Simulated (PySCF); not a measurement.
**C₂H₅BS₂: NMR shifts, electronic excitations and K edges in gas and solvents**

Aim: compute the NMR shifts, electronic excitations and K edges of C₂H₅BS₂ (`B1SCCS1`), and see what a dielectric continuum does where one was used.

Computed with PySCF 2.14.0, with density-fitted response routines of our own, on a single molecule, in the gas phase or a continuum. Atoms are numbered from 0 throughout.

## (1) The molecule as given

10 atoms, charge 0, multiplicity 1; geometry from: GFN2-xTB. The atoms were then displaced at random by about 0.01 Å, so the start is not that level's minimum.

Bonds of the start (Å): B0–S1 1.78, S1–C2 1.85, C2–C3 1.52, C3–S4 1.81, S4–B0 1.79, B0–H5 1.14, C2–H6 1.10, C2–H7 1.06, C3–H8 1.08, C3–H9 1.12.

## (2) Geometry optimisation at PBE0-D3(BJ)/def2-SVP

What the job is given:

```
{"job": {"xc": "PBE0", "basis": "def2-SVP", "d3": "d3bj", "grid": 1, "shake": 0.01, "kind": "geom"}, "charge": 0, "multiplicity": 1}
B      1.812860     0.071200    -0.075620
S      0.869010    -1.116730    -0.999530
C     -0.762860    -0.766470    -0.195640
C     -0.768120     0.683800     0.245650
S      0.830300     1.197560     0.909300
H      2.947220     0.163900    -0.132270
H     -0.802640    -1.444060     0.665190
H     -1.512770    -0.994230    -0.907770
H     -1.017040     1.349760    -0.571300
H     -1.545520     0.834350     1.040930
```

The run is started by

```sh
$ OMP_NUM_THREADS=1 python probes_run.py task.json out
```

One launch serves the whole session: the jobs run in the order shown.

Standard output:

```text
step   0  E = -899.78794736  max force = 0.038217
step   1  E = -899.79245842  max force = 0.008124
step   2  E = -899.79268643  max force = 0.001565
step   3  E = -899.79270143  max force = 0.000369
step   4  E = -899.79270657  max force = 0.000363
optimisation converged
```

Wall time 34 s (1 thread of AMD EPYC, shared host); peak memory 0.44 GiB.

Along the way:

| step | energy from step 0 (eV) | largest force component (eV/Å) |
| --- | --- | --- |
| 0 | 0.0000 | 1.9652 |
| 1 | -0.1228 | 0.4178 |
| 2 | -0.1290 | 0.0805 |
| 3 | -0.1294 | 0.0190 |
| 4 | -0.1295 | 0.0187 |

Distances of close pairs at the start and the end, largest changes first:

```
 bond  before (Å)  after (Å)  change (Å)
B0–H5       1.140      1.201      +0.061
C2–H7       1.059      1.099      +0.040
C3–S4       1.805      1.834      +0.028
C3–H9       1.122      1.100      -0.022
S1–C2       1.853      1.833      -0.019
C3–H8       1.083      1.101      +0.018
B0–S1       1.776      1.787      +0.010
C2–H6       1.096      1.101      +0.005
```

The final coordinates are the input of the step that follows.

| at the end point | value |
| --- | --- |
| point group (found at 0.08 Å tolerance) | C2 |
| rotational constants (GHz, main isotopes) | 5.655, 3.002, 2.055 |
| dipole moment (D) | 2.28 |

## (3) NMR shieldings: PBE0/pcSseg-1 in acetonitrile

What the job is given:

```
{"job": {"kind": "nmr", "xc": "PBE0", "basis": "pcSseg-1", "solvent": "acetonitrile", "pop": true}, "charge": 0, "multiplicity": 1}
B      1.714353     0.400072    -0.008454
S      0.858264    -0.785766    -1.034534
C     -0.741617    -0.643236    -0.150512
C     -0.900917     0.752606     0.413226
S      0.689114     1.331023     1.119688
H      2.902488     0.560361    -0.071984
H     -0.743317    -1.398436     0.650881
H     -1.550004    -0.885242    -0.855272
H     -1.192301     1.468142    -0.371107
H     -1.662173     0.779739     1.206921
```

With the program's defaults for keys left out, this is: GIAO PBE0/pcSseg-1 NMR shielding, non-relativistic, IEF-PCM acetonitrile.

Standard output:

```text
coarse grid: 9608 points
cycle   1  E = -900.0182151981  dE =  5.391e-01  |g| = 1.610e-01  |ddm| = 2.951e+00
cycle   2  E = -900.0250440042  dE = -6.829e-03  |g| = 9.212e-02  |ddm| = 3.918e-01
cycle   3  E = -900.0273325227  dE = -2.289e-03  |g| = 2.406e-02  |ddm| = 1.449e-01
cycle   4  E = -900.0274491266  dE = -1.166e-04  |g| = 7.519e-03  |ddm| = 2.877e-02
cycle   5  E = -900.0274626768  dE = -1.355e-05  |g| = 3.063e-03  |ddm| = 9.958e-03
cycle   6  E = -900.0274648757  dE = -2.199e-06  |g| = 5.921e-04  |ddm| = 3.115e-03
final grid: 83976 points
cycle   7  E = -900.0602876942  dE = -1.755e-05  |g| = 8.016e-03  |ddm| = 2.365e-02
cycle   8  E = -900.0602757402  dE =  1.195e-05  |g| = 1.054e-02  |ddm| = 1.612e-02
cycle   9  E = -900.0603040638  dE = -2.832e-05  |g| = 4.932e-04  |ddm| = 9.227e-03
cycle  10  E = -900.0603041195  dE = -5.566e-08  |g| = 1.382e-04  |ddm| = 6.062e-04
cycle  11  E = -900.0603041244  dE = -4.892e-09  |g| = 4.595e-05  |ddm| = 1.591e-04
cycle  12  E = -900.0603041250  dE = -6.330e-10  |g| = 1.049e-05  |ddm| = 5.453e-05
converged SCF energy = -900.0603041250

GIAO shielding tensors (ppm)
atom      isotropic    diamagn.    paramagn.     s11        s22        s33       span
  0 B       39.691     195.559    -155.868     -7.502     15.898    110.678    118.180
  1 S      416.360    1057.378    -641.018    271.458    415.481    562.141    290.683
  2 C      142.335     250.688    -108.353     99.702    160.544    166.759     67.057
  3 C      142.333     250.501    -108.168     99.747    160.521    166.732     66.984
  4 S      415.822    1057.213    -641.391    270.652    415.012    561.800    291.148
  5 H       24.648      27.321      -2.672     24.401     24.709     24.835      0.433
  6 H       28.247      30.092      -1.845     22.257     26.771     35.714     13.457
  7 H       27.736      29.488      -1.752     21.717     26.044     35.447     13.730
  8 H       28.250      29.835      -1.585     22.261     26.774     35.715     13.453
  9 H       27.722      29.166      -1.444     21.706     26.031     35.430     13.724
```

Wall time 18 s (1 thread of AMD EPYC, shared host); peak memory 0.65 GiB.

Shifts follow as δ = σ(reference) − σ, with reference shieldings (ppm) from runs at the same level and on the same kind of geometry: 1H TMS 31.24, 13C TMS 185.5, 11B BF3·OEt2 101.4, 33S CS2 495. The references are single molecules in the same continuum. Atoms listed in one row are averaged.

| atoms | environment | σ (ppm) | δ (ppm) |
| --- | --- | --- | --- |
| C2, C3 | sp3 CH2 bonded to S | 142.3 | 43.1 |
| H5 | hydrogen on a boron bonded to 2 S, in a 5-membered ring | 24.65 | 6.59 |
| H6, H7, H8, H9 | hydrogen on an sp3 CH2 bonded to S | 27.99 | 3.25 |
| B0 | boron bonded to 2 S, H, in a 5-membered ring | 39.7 | 61.7 |
| S1, S4 | sulfur bonded to C, B, in a 5-membered ring | 416 | 79 |

Charges from the same density, by scheme (e):

```
 atoms  Mulliken    IAO  Hirshfeld  ESP fit
    B0      0.11  -0.24       0.03     0.12
S1, S4     -0.16   0.09      -0.04    -0.24
C2, C3     -0.31  -0.33      -0.06    -0.08
```

Mayer bond orders: B0–S1 1.20, S1–C2 0.98, C2–C3 1.02, C3–S4 0.98, S4–B0 1.20.

Ring of atoms B0, S1, C2, C3, S4: NICS(0) -6.7, NICS(1) -4.8, NICS(1)zz -3.6 ppm (means of both faces).

## (4) NMR shieldings: PBE0/pcSseg-1 in tetrahydrofuran

Same as in step 3 but for these lines:

```diff
@@ -1,2 +1,2 @@
-{"job": {"kind": "nmr", "xc": "PBE0", "basis": "pcSseg-1", "solvent": "acetonitrile", "pop": true}, "charge": 0, "multiplicity": 1}
+{"job": {"kind": "nmr", "xc": "PBE0", "basis": "pcSseg-1", "solvent": "tetrahydrofuran", "pop": false}, "charge": 0, "multiplicity": 1}
 B      1.714353     0.400072    -0.008454
```

With the program's defaults for keys left out, this is: GIAO PBE0/pcSseg-1 NMR shielding, non-relativistic, IEF-PCM tetrahydrofuran.

Standard output:

```text
coarse grid: 9608 points
cycle   1  E = -900.0171414336  dE =  5.401e-01  |g| = 1.621e-01  |ddm| = 2.951e+00
cycle   2  E = -900.0240113396  dE = -6.870e-03  |g| = 9.419e-02  |ddm| = 3.989e-01
cycle   3  E = -900.0264374380  dE = -2.426e-03  |g| = 2.401e-02  |ddm| = 1.505e-01
cycle   4  E = -900.0265547195  dE = -1.173e-04  |g| = 7.339e-03  |ddm| = 2.899e-02
cycle   5  E = -900.0265680880  dE = -1.337e-05  |g| = 2.935e-03  |ddm| = 9.986e-03
cycle   6  E = -900.0265702510  dE = -2.163e-06  |g| = 5.761e-04  |ddm| = 3.173e-03
final grid: 83976 points
cycle   7  E = -900.0593995427  dE = -1.755e-05  |g| = 7.995e-03  |ddm| = 2.356e-02
cycle   8  E = -900.0593870959  dE =  1.245e-05  |g| = 1.061e-02  |ddm| = 1.614e-02
cycle   9  E = -900.0594157274  dE = -2.863e-05  |g| = 5.083e-04  |ddm| = 9.344e-03
cycle  10  E = -900.0594157866  dE = -5.915e-08  |g| = 1.392e-04  |ddm| = 6.262e-04
cycle  11  E = -900.0594157916  dE = -4.959e-09  |g| = 4.750e-05  |ddm| = 1.647e-04
cycle  12  E = -900.0594157922  dE = -6.737e-10  |g| = 1.100e-05  |ddm| = 5.662e-05
converged SCF energy = -900.0594157922

GIAO shielding tensors (ppm)
atom      isotropic    diamagn.    paramagn.     s11        s22        s33       span
  0 B       39.765     195.549    -155.784     -7.321     15.903    110.713    118.034
  1 S      415.079    1057.309    -642.231    271.897    412.388    560.951    289.054
  2 C      142.446     250.708    -108.263    100.062    160.632    166.642     66.580
  3 C      142.444     250.518    -108.074    100.105    160.609    166.616     66.511
  4 S      414.544    1057.141    -642.597    271.101    411.918    560.612    289.512
  5 H       24.642      27.306      -2.664     24.390     24.699     24.838      0.448
  6 H       28.291      30.145      -1.854     22.306     26.821     35.745     13.438
  7 H       27.807      29.578      -1.770     21.812     26.123     35.486     13.673
  8 H       28.293      29.887      -1.593     22.311     26.824     35.745     13.435
  9 H       27.793      29.254      -1.461     21.802     26.110     35.468     13.667
```

Run time: 15 s. Hardware: 1 thread of AMD EPYC, shared host; peak memory 0.67 GiB.

In short: δ C2 42.8, B0 61.5, S1 81, H5 6.60, H6 3.20 ppm (means over like atoms).

## (5) Excited states and response: CAM-B3LYP/def2-SVPD

Same as in step 4 but for these lines:

```diff
@@ -1,2 +1,2 @@
-{"job": {"kind": "nmr", "xc": "PBE0", "basis": "pcSseg-1", "solvent": "tetrahydrofuran", "pop": false}, "charge": 0, "multiplicity": 1}
+{"job": {"kind": "uv", "xc": "CAM-B3LYP", "basis": "def2-SVPD", "dynamic": true, "nstates": 6, "ntriplets": 0}, "charge": 0, "multiplicity": 1}
 B      1.714353     0.400072    -0.008454
```

Method: TDDFT CAM-B3LYP/def2-SVPD, vertical, gas phase, core orbitals frozen in the response.

Standard output:

```text
coarse grid: 9608 points
cycle   1  E = -900.0359650582  dE =  6.364e-01  |g| = 2.230e-01  |ddm| = 4.033e+00
cycle   2  E = -900.0486996469  dE = -1.273e-02  |g| = 1.808e-01  |ddm| = 7.698e-01
cycle   3  E = -900.0574250171  dE = -8.725e-03  |g| = 4.007e-02  |ddm| = 3.278e-01
cycle   4  E = -900.0578856655  dE = -4.606e-04  |g| = 1.485e-02  |ddm| = 7.924e-02
cycle   5  E = -900.0579474337  dE = -6.177e-05  |g| = 3.164e-03  |ddm| = 2.874e-02
cycle   6  E = -900.0579507430  dE = -3.309e-06  |g| = 1.162e-03  |ddm| = 7.806e-03
final grid: 83976 points
cycle   7  E = -900.1506227239  dE = -1.628e-05  |g| = 2.711e-03  |ddm| = 3.800e-02
cycle   8  E = -900.1506222205  dE =  5.034e-07  |g| = 3.057e-03  |ddm| = 8.174e-03
cycle   9  E = -900.1506248590  dE = -2.639e-06  |g| = 1.403e-04  |ddm| = 4.140e-03
cycle  10  E = -900.1506248655  dE = -6.498e-09  |g| = 8.297e-05  |ddm| = 4.448e-04
cycle  11  E = -900.1506248675  dE = -1.956e-09  |g| = 1.611e-05  |ddm| = 1.547e-04
cycle  12  E = -900.1506248676  dE = -1.028e-10  |g| = 5.505e-06  |ddm| = 3.701e-05
converged SCF energy = -900.1506248676

Static polarisability (au): isotropic 75.165, principal 58.440 81.126 85.929

Singlet excitations
state   eV       nm        f      main configurations
  1   5.3121    233.4   0.11348   H->L 0.96
  2   5.7582    215.3   0.00153   H->L+1 0.59, H->L+2 0.21, H->L+7 0.11
  3   6.4821    191.3   0.00335   H-1->L 0.51, H-2->L 0.45
  4   6.5460    189.4   0.00682   H->L+3 0.57, H-1->L+1 0.09, H-1->L+2 0.08
  5   6.5477    189.4   0.00181   H->L+2 0.51, H->L+1 0.31
  6   6.9625    178.1   0.04771   H-2->L 0.50, H-1->L 0.43
```

Wall time 38 s (1 thread of AMD EPYC, shared host); peak memory 0.72 GiB.

Frontier orbitals and where they lie:

| orbital | eV | atoms |
| --- | --- | --- |
| HOMO−3 | -11.20 | S4 23 %, S1 23 %, C2 17 % |
| HOMO−2 | -10.13 | S1 36 %, S4 36 %, B0 15 % |
| HOMO−1 | -9.74 | S4 34 %, S1 34 %, B0 16 % |
| HOMO | -8.23 | S1 37 %, S4 37 %, B0 9 % |
| LUMO | 0.29 | B0 44 %, S1 21 %, S4 21 % |
| LUMO+1 | 0.80 | S4 22 %, S1 22 %, B0 16 % |
| LUMO+2 | 1.27 | S4 31 %, S1 31 %, B0 21 % |

With each of the 6 states as a Gaussian band of 0.4 eV half-width at 1/e, the curve within the window shown has maxima at 234 nm (ε 4,600), 179 nm (ε 2,100) L/(mol cm). Beyond the last state computed it falls off for lack of states. The curve at chosen wavelengths:

nm, ε (L/mol/cm) and a bar:
```
      171       1118 ######
      175       1793 ##########
      178       2069 ############
      182       1993 ############
      186       1578 #########
      189       1216 ######
      193        798 ###
      197        499 #
      200        359 
      204        300 
      208        431 #
      211        690 ###
      215       1286 #######
      219       2140 #############
      223       3114 ####################
      226       3787 ########################
      230       4419 #############################
      234       4610 ##############################
      237       4450 #############################
      241       3910 #########################
      245       3154 ####################
      248       2551 ################
      252       1806 ##########
      256       1199 ######
      259        849 ####
      263        511 #
```

Leading natural transition orbitals of singlet state 1: the hole lies on S1, S4 about 41 % each; the particle on B0 48 %; S1, S4 about 15 % each; H5 14 %.

Ground-state properties from the same run:

| property | computed |
| --- | --- |
| dipole moment (D) | 2.28 |
| polarisability (Å³) | 11.14 |
| HOMO–LUMO gap (eV) | 8.52 |
| −ε(HOMO) (eV) | 8.23 |
| C6 with itself (au) | 2105 |

The fields below are evaluated on a grid from the run's orbitals.

Frontier orbitals at CAM-B3LYP/def2-SVPD, with the share of their density that lies nearest to each atom:

```
orbital  energy (eV)                                   lies on
   HOMO        -8.23                    S1, S4 about 42 % each
   LUMO         0.29  B0 47 %; H5 16 %; S1, S4 about 15 % each
```

ELF in a plane through or near 4 of the atoms.

Values, 10 rows by 14 columns:
```
0.00 0.00 0.00 0.00 0.00 0.00 0.01 0.00 0.00 0.00 0.00 0.00 0.00 0.00
0.00 0.00 0.00 0.00 0.11 0.65 0.65 0.11 0.00 0.00 0.00 0.00 0.00 0.00
0.00 0.00 0.00 0.00 0.39 0.93 0.92 0.29 0.07 0.37 0.03 0.00 0.00 0.00
0.00 0.00 0.02 0.03 0.23 0.59 0.15 0.66 0.73 0.92 0.38 0.00 0.00 0.00
0.00 0.02 0.91 0.99 0.56 0.90 0.58 0.59 0.23 0.70 0.10 0.00 0.00 0.00
0.00 0.07 0.99 1.00 0.40 0.24 0.25 0.67 0.78 0.22 0.02 0.00 0.00 0.00
0.00 0.00 0.38 0.53 0.32 0.75 0.26 0.83 0.63 0.93 0.36 0.00 0.00 0.00
0.00 0.00 0.00 0.00 0.33 0.91 0.67 0.35 0.33 0.75 0.16 0.00 0.00 0.00
0.00 0.00 0.00 0.00 0.34 0.86 0.85 0.22 0.01 0.03 0.00 0.00 0.00 0.00
0.00 0.00 0.00 0.00 0.01 0.18 0.22 0.01 0.00 0.00 0.00 0.00 0.00 0.00
```
The map spans 11.2 Å across and 8.1 Å up, centred on the molecule. Atoms in the plane (x, y in Å): B0 (-1.8, 0.0), C2 (0.8, -0.8), C3 (0.8, 0.8), H5 (-3.0, 0.0).

On the surface of density 0.002 e/bohr³ the electrostatic potential runs from -0.64 V near S4 to 1.15 V near H9.

[end of part 1 of 2]
